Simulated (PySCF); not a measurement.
# CH6BBrClP: core binding energies at several levels of theory

Aim: compute the core binding energies of CH6BBrClP (`[PH3+][B@H-](Br)CCl`) at several levels, and see how far they spread and what each costs.

Computed with PySCF 2.14.0, with density-fitted response routines of our own, on a single molecule in the gas phase. Atoms are numbered from 0 throughout.

### Step 1. The starting structure

11 atoms, charge 0, multiplicity 1; geometry from: GFN2-xTB. The atoms were then displaced at random by about 0.01 Å, so the start is not that level's minimum.

Bonds of the start (Å): P0–B1 1.97, B1–Br2 2.00, B1–C3 1.60, C3–Cl4 1.79, P0–H5 1.39, P0–H6 1.36, P0–H7 1.37, B1–H8 1.16, C3–H9 1.11, C3–H10 1.12.

### Step 2. Relaxing the molecule at PBE0-D3(BJ)/def2-SVP

Job settings and geometry (Å):

```
{"job": {"xc": "PBE0", "basis": "def2-SVP", "d3": "d3bj", "grid": 1, "shake": 0.01, "kind": "geom"}, "charge": 0, "multiplicity": 1}
P      1.376180    -0.010560     0.234160
B     -0.301760     0.519580    -0.661420
Br    -0.443300     2.367830     0.089300
C     -1.406600    -0.480350    -0.076820
Cl    -0.611960    -1.957270     0.537570
H      2.349930     0.967640     0.059670
H      2.126090    -1.129420     0.048370
H      1.293040     0.053500     1.597010
H     -0.173360     0.556190    -1.817670
H     -2.160670    -0.829460    -0.806570
H     -2.009490    -0.083510     0.780750
```

Command:

```bash
$ OMP_NUM_THREADS=1 python probes_run.py task.json out
```

One launch serves the whole session: the jobs run in the order shown.

Output:

```text
step   0  E = -3441.03208669  max force = 0.027300
step   1  E = -3441.04151541  max force = 0.005195
step   2  E = -3441.04208972  max force = 0.001872
step   3  E = -3441.04259192  max force = 0.002622
step   4  E = -3441.04354209  max force = 0.005168
step   5  E = -3441.04398607  max force = 0.003926
step   6  E = -3441.04425987  max force = 0.001452
step   7  E = -3441.04438939  max force = 0.002326
step   8  E = -3441.04446068  max force = 0.001924
step   9  E = -3441.04447748  max force = 0.000688
step  10  E = -3441.04447990  max force = 0.000201
optimisation converged
```

Wall time 85 s (1 thread of Arm Neoverse V2, shared host); peak memory 0.54 GiB.

Along the way:

```csv
step,energy from step 0 (eV),largest force component (eV/Å)
0,0.0000,1.4038
1,-0.2566,0.2671
2,-0.2722,0.0963
3,-0.2859,0.1348
4,-0.3117,0.2657
5,-0.3238,0.2019
6,-0.3312,0.0747
7,-0.3348,0.1196
8,-0.3367,0.0989
9,-0.3372,0.0354
10,-0.3372,0.0103
```

Distances of close pairs at the start and the end, largest changes first:

```csv
bond,before (Å),after (Å),change (Å)
P0–H6,1.360,1.414,+0.055
B1–H8,1.164,1.215,+0.051
P0–H7,1.367,1.414,+0.047
C3–Cl4,1.786,1.811,+0.025
B1–Br2,2.000,2.023,+0.023
C3–H10,1.121,1.099,-0.022
P0–H5,1.391,1.412,+0.021
C3–H9,1.106,1.099,-0.007
```

The final coordinates are the input of the step that follows.

```csv
at the end point,value
point group (found at 0.08 Å tolerance),C1
"rotational constants (GHz, main isotopes)","3.134, 0.882, 0.710"
dipole moment (D),4.01
```

### Step 3. X-ray photoelectron lines: SCAN, X2C

Job settings and geometry (Å):

```
{"job": {"kind": "xps"}, "charge": 0, "multiplicity": 1}
P      1.399897     0.141160     0.339132
B     -0.289191     0.448159    -0.631158
Br    -0.683148     2.388174    -0.214224
C     -1.408686    -0.528607    -0.030897
Cl    -0.782234    -2.226410     0.028426
H      2.385332     1.111384     0.052659
H      2.109231    -1.067414     0.148987
H      1.323714     0.220988     1.749189
H      0.004524     0.283512    -1.798294
H     -2.309155    -0.540809    -0.660707
H     -1.713846    -0.274462     0.994202
```

With the program's defaults for keys left out, this is: delta-SCF UKS SCAN, pcX-2 on the ionised atom, pcseg-1 elsewhere, spin-free X2C.

Output:

```text
ground state, core basis on atom 0 (P), 163 functions
  cycle   1  E = -3468.88485337  |g| = 3.22e-01
  cycle   2  E = -3468.87658313  |g| = 3.58e-01
  cycle   3  E = -3468.91900204  |g| = 7.86e-02
  cycle   4  E = -3468.92054465  |g| = 3.09e-02
  cycle   5  E = -3468.92081714  |g| = 7.84e-03
  cycle   6  E = -3468.92083256  |g| = 1.80e-03
  cycle   7  E = -3468.92083225  |g| = 5.17e-04
  cycle   8  E = -3468.92083471  |g| = 2.10e-04
  E(ground) = -3469.06593542 Eh
hole in P 1s of atom 0
  cycle   1  E = -3388.68514705  |g| = 4.72e+00
  cycle   2  E = -3384.02024869  |g| = 3.35e+00
  cycle   3  E = -3379.39737074  |g| = 2.67e+00
  cycle   4  E = -3388.99405886  |g| = 1.09e+00
  cycle   5  E = -3389.28199089  |g| = 9.75e-01
  cycle   6  E = -3389.81331881  |g| = 1.44e-01
  cycle   7  E = -3389.82598477  |g| = 5.84e-02
  cycle   8  E = -3389.82760208  |g| = 2.31e-02
  cycle   9  E = -3389.82789465  |g| = 8.74e-03
  cycle  10  E = -3389.82794519  |g| = 1.40e-03
  cycle  11  E = -3389.82794954  |g| = 5.26e-04
  cycle  12  E = -3389.82794963  |g| = 1.96e-04
  E(ion) = -3389.97324813 Eh   <S^2> = 0.7519   hole on atom = 1.000   binding energy = 2152.222 eV
hole in P 2p of atom 0
  cycle   1  E = -3463.42236942  |g| = 1.39e+00
  cycle   2  E = -3459.28592440  |g| = 2.54e+00
  cycle   3  E = -3463.47626341  |g| = 6.55e-01
  cycle   4  E = -3463.79710818  |g| = 1.51e-01
  cycle   5  E = -3463.80205155  |g| = 9.94e-02
  cycle   6  E = -3463.80840604  |g| = 3.00e-02
  cycle   7  E = -3463.80901433  |g| = 5.87e-03
  cycle   8  E = -3463.80903489  |g| = 2.39e-03
  cycle   9  E = -3463.80903874  |g| = 1.02e-03
  cycle  10  E = -3463.80903964  |g| = 5.92e-04
  cycle  11  E = -3463.80903844  |g| = 2.64e-04
  E(ion) = -3463.96335969 Eh   <S^2> = 0.7536   hole on atom = 1.002   binding energy = 138.848 eV
  2p3/2 = 138.620 eV   2p1/2 = 139.511 eV
ground state, core basis on atom 1 (B), 152 functions
  cycle   1  E = -3468.79935601  |g| = 6.32e-02
  cycle   2  E = -3468.79870943  |g| = 6.34e-02
  cycle   3  E = -3468.79988844  |g| = 1.98e-02
  cycle   4  E = -3468.79999902  |g| = 7.68e-03
  cycle   5  E = -3468.80001446  |g| = 1.32e-03
  cycle   6  E = -3468.80001745  |g| = 2.26e-04
  E(ground) = -3468.97631418 Eh
hole in B 1s of atom 1
  cycle   1  E = -3461.17819951  |g| = 1.18e+00
  cycle   2  E = -3459.90945898  |g| = 1.90e+00
  cycle   3  E = -3461.53910246  |g| = 3.49e-01
  cycle   4  E = -3461.59400489  |g| = 1.78e-01
  cycle   5  E = -3461.61179523  |g| = 5.36e-02
  cycle   6  E = -3461.61327905  |g| = 1.35e-02
  cycle   7  E = -3461.61338631  |g| = 7.17e-03
  cycle   8  E = -3461.61343339  |g| = 3.38e-03
  cycle   9  E = -3461.61344822  |g| = 1.81e-03
  cycle  10  E = -3461.61345754  |g| = 9.36e-03
  cycle  11  E = -3461.61345289  |g| = 6.30e-04
  cycle  12  E = -3461.61345094  |g| = 2.73e-04
  E(ion) = -3461.78756430 Eh   <S^2> = 0.7843   hole on atom = 1.000   binding energy = 195.616 eV
ground state, core basis on atom 3 (C), 152 functions
  cycle   1  E = -3468.80618930  |g| = 5.96e-02
  cycle   2  E = -3468.80601771  |g| = 3.25e-02
  cycle   3  E = -3468.80606117  |g| = 3.02e-02
  cycle   4  E = -3468.80633531  |g| = 4.39e-03
  cycle   5  E = -3468.80634195  |g| = 8.54e-04
  cycle   6  E = -3468.80634097  |g| = 1.05e-04
  E(ground) = -3468.98184819 Eh
hole in C 1s of atom 3
  cycle   1  E = -3457.52392719  |g| = 1.51e+00
  cycle   2  E = -3454.82638438  |g| = 2.43e+00
  cycle   3  E = -3457.76387815  |g| = 6.90e-01
  cycle   4  E = -3458.04228980  |g| = 3.29e-01
  cycle   5  E = -3458.08987208  |g| = 1.39e-01
  cycle   6  E = -3458.10037389  |g| = 1.90e-02
  cycle   7  E = -3458.10059118  |g| = 6.97e-03
  cycle   8  E = -3458.10063045  |g| = 2.82e-03
  cycle   9  E = -3458.10064094  |g| = 2.02e-03
  cycle  10  E = -3458.10064592  |g| = 1.05e-03
  cycle  11  E = -3458.10064575  |g| = 4.70e-04
  E(ion) = -3458.27153177 Eh   <S^2> = 0.7791   hole on atom = 1.000   binding energy = 291.443 eV
ground state, core basis on atom 4 (Cl), 163 functions
  cycle   1  E = -3468.99046612  |g| = 4.87e-01
  cycle   2  E = -3468.99058338  |g| = 4.89e-02
  cycle   3  E = -3468.99051553  |g| = 3.91e-02
  cycle   4  E = -3468.99076195  |g| = 9.27e-03
  cycle   5  E = -3468.99077616  |g| = 2.67e-03
  cycle   6  E = -3468.99077834  |g| = 3.32e-04
  E(ground) = -3469.15197506 Eh
hole in Cl 1s of atom 4
  cycle   1  E = -3363.80069389  |g| = 5.47e+00
  cycle   2  E = -3362.88511644  |g| = 2.47e+00
  cycle   3  E = -3358.51618114  |g| = 2.79e+00
  cycle   4  E = -3364.89242858  |g| = 4.94e-01
  cycle   5  E = -3364.88800462  |g| = 5.31e-01
  cycle   6  E = -3365.04530065  |g| = 5.89e-02
  cycle   7  E = -3365.04723545  |g| = 2.85e-02
  cycle   8  E = -3365.04774217  |g| = 7.61e-03
  cycle   9  E = -3365.04777927  |g| = 1.83e-03
  cycle  10  E = -3365.04778256  |g| = 7.25e-04
  cycle  11  E = -3365.04778560  |g| = 1.15e-04
  E(ion) = -3365.21569114 Eh   <S^2> = 0.7526   hole on atom = 1.000   binding energy = 2828.250 eV
hole in Cl 2p of atom 4
  cycle   1  E = -3460.93665795  |g| = 1.71e+00
  cycle   2  E = -3459.53826833  |g| = 1.71e+00
  cycle   3  E = -3460.89043868  |g| = 8.62e-01
  cycle   4  E = -3461.37587827  |g| = 1.98e-01
  cycle   5  E = -3461.39256959  |g| = 1.55e-01
  cycle   6  E = -3461.40470963  |g| = 2.73e-02
  cycle   7  E = -3461.40509551  |g| = 1.18e-02
  cycle   8  E = -3461.40517881  |g| = 3.23e-03
  cycle   9  E = -3461.40518392  |g| = 1.23e-03
  cycle  10  E = -3461.40518617  |g| = 2.97e-04
  E(ion) = -3461.57289171 Eh   <S^2> = 0.7522   hole on atom = 1.001   binding energy = 206.237 eV
  2p3/2 = 205.642 eV   2p1/2 = 207.296 eV
```

Run time: 42 s. Hardware: 1 thread of Arm Neoverse V2, shared host; peak memory 0.5 GiB.

Binding energies by hole, beside the orbital energy of the ground state; the difference holds orbital relaxation and, for a density functional, its self-interaction error:

| hole | stands for | environment | ΔSCF (eV; 2p as the shell's mean) | −ε (eV) | ⟨S²⟩ |
| --- | --- | --- | --- | --- | --- |
| P1s on P0 | P0 | phosphorus bonded to B, 3 H | 2152.22 | 2094.8 | 0.752 |
| P2p on P0 | P0 | phosphorus bonded to B, 3 H | 138.92 | 127.8 | 0.754 |
| B1s on B1 | B1 | boron bonded to C, Br, P, H | 195.62 | 180.5 | 0.784 |
| C1s on C3 | C3 | sp3 CH2 bonded to B and Cl | 291.44 | 274.7 | 0.779 |
| Cl1s on Cl4 | Cl4 | chlorine bonded to C | 2828.25 | 2763.3 | 0.753 |
| Cl2p on Cl4 | Cl4 | chlorine bonded to C | 206.19 | 193.1 | 0.752 |

With the spin-orbit splitting: P0 2p3/2 138.62, 2p1/2 139.51 eV; Cl4 2p3/2 205.64, 2p1/2 207.30 eV. The table gives each 2p level as the mean over the whole 2p shell (two parts 2p3/2, one part 2p1/2), which differs a little from the single hole in the log.

[end of part 1 of 4]
